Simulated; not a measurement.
Write a Python script for the program's Python interface that makes a geometry optimisation of AlBrClGeH₃, SMILES [AlH2][GeH]([Cl])[Br]. Use: Hartree-Fock, def2-SVP basis, multiplicity 1.

```csv
atom,x (Å),y (Å),z (Å)
Al,-0.7795,1.0743,0.5302
Ge,0.7446,-0.4888,-0.4278
Cl,2.2841,-0.8849,0.9970
Br,-0.2970,-2.4541,-0.9299
H,-1.9122,1.7408,-0.4866
H,-1.3744,0.8435,1.9890
H,1.3956,0.1011,-1.7175
```

`opt.py`
```python
"""Geometry optimisation of AlBrClGeH3."""

import itertools
import warnings

import dft as az
from ase.data import atomic_numbers, covalent_radii
import numpy as np
import pandas as pd

GEOMETRY = """
Al   -0.77950    1.07430    0.53020
Ge    0.74460   -0.48880   -0.42780
Cl    2.28410   -0.88490    0.99700
Br   -0.29700   -2.45410   -0.92990
H    -1.91220    1.74080   -0.48660
H    -1.37440    0.84350    1.98900
H     1.39560    0.10110   -1.71750
"""

warnings.simplefilter("ignore", az.DeckWarning)

albrclgeh3 = az.Crystal.molecule()
for line in GEOMETRY.strip().splitlines():
    symbol, *xyz = line.split()
    albrclgeh3 = albrclgeh3.atom(symbol, [float(v) for v in xyz])

setup = albrclgeh3.calculation()
setup = setup.basis(gaussian="def2-SVP")
setup = setup.functional("hf")
symbols = [site.symbol for site in albrclgeh3.cartesian_sites]
start = np.array([site.position_ang for site in albrclgeh3.cartesian_sites], dtype=float)
def progress(event):
    if event["event"] == "relax_step":
        row = event["data"]
        print(f"step {row['step']:3d}  E = {row['lagrangian_ev']:.6f} eV  largest force component {row['allowed_force_max_ev_ang']:.4f} eV/A")


rep = setup.relax(force_tolerance=0.005).session().plan().execute(on_event=progress).report
end = np.array(rep["positions_ang"])

for key in ("converged", "free_energy_ev", "reference_energy_ev", "n_frozen", "n_occupied", "n_virtual"):
    print(f"{key:22s} {rep[key]}")

# pairs closer than 1.2 times the sum of covalent radii, before or after
radius = [covalent_radii[atomic_numbers[s]] for s in symbols]
span = lambda where, i, j: np.linalg.norm(where[i] - where[j])
bonded = [(i, j) for i, j in itertools.combinations(range(len(symbols)), 2) if min(span(start, i, j), span(end, i, j)) < 1.2 * (radius[i] + radius[j])]
print("pair        before    after (A)")
for i, j in bonded:
    print(f"{symbols[i]}{i}-{symbols[j]}{j}".ljust(10), f"{span(start, i, j):8.4f} {span(end, i, j):8.4f}")

charges = rep["charge_distribution"]
table = pd.DataFrame({"atom": symbols, "mulliken": charges["mulliken_charges_e"], "lowdin": charges["lowdin_charges_e"]})
print(table.round(3).to_string())
print("dipole (e A):", np.round(charges["dipole_moment_e_ang"], 4) + 0.0)
```

```console
$ python opt.py
step   1  E = -145586.672056 eV  largest force component 2.8857 eV/A
step   2  E = -145587.132982 eV  largest force component 0.6919 eV/A
step   3  E = -145587.192104 eV  largest force component 0.1939 eV/A
step   4  E = -145587.196270 eV  largest force component 0.0317 eV/A
step   5  E = -145587.196995 eV  largest force component 0.0172 eV/A
step   6  E = -145587.197574 eV  largest force component 0.0675 eV/A
step   7  E = -145587.198986 eV  largest force component 0.0543 eV/A
step   8  E = -145587.199100 eV  largest force component 0.0710 eV/A
step   9  E = -145587.199766 eV  largest force component 0.0339 eV/A
step  10  E = -145587.199817 eV  largest force component 0.0209 eV/A
step  11  E = -145587.199962 eV  largest force component 0.0119 eV/A
step  12  E = -145587.199979 eV  largest force component 0.0102 eV/A
step  13  E = -145587.200007 eV  largest force component 0.0111 eV/A
step  14  E = -145587.200039 eV  largest force component 0.0086 eV/A
step  15  E = -145587.200048 eV  largest force component 0.0054 eV/A
step  16  E = -145587.200055 eV  largest force component 0.0038 eV/A
step  17  E = -145587.200059 eV  largest force component 0.0031 eV/A
step  18  E = -145587.200056 eV  largest force component 0.0049 eV/A
converged              True
free_energy_ev         -145587.20005580055
reference_energy_ev    -145587.20005580055
n_frozen               0
n_occupied             [50, 50]
n_virtual              [65, 65]
pair        before    after (A)
Al0-Ge1      2.3841   2.5124
Al0-H4       1.6617   1.5744
Al0-H5       1.5923   1.5712
Ge1-Cl2      2.1347   2.1834
Ge1-Br3      2.2802   2.3490
Ge1-H6       1.5605   1.5270
  atom  mulliken  lowdin
0   Al     0.782   0.402
1   Ge     0.473  -0.167
2   Cl    -0.364   0.064
3   Br    -0.377   0.038
4    H    -0.223  -0.138
5    H    -0.207  -0.127
6    H    -0.084  -0.070
dipole (e A): [-0.2894  0.6341 -0.1126]
```

Notes:
- These settings explore the input space; basis and method may be short of convergence.
- The end point is the stationary point reached from this start; no frequency run checks that it is a minimum, and the basis set is modest.
- The Löwdin charges here are taken after orthogonalising the functions within each atom; they differ from plain Löwdin charges, and their signs can be unphysical.
- Finished in 64 s on 1 thread of Arm Neoverse V2, on a shared host, peak memory 0.41 GiB.

(Lines on the test bed's own set-up are left out of the output.)
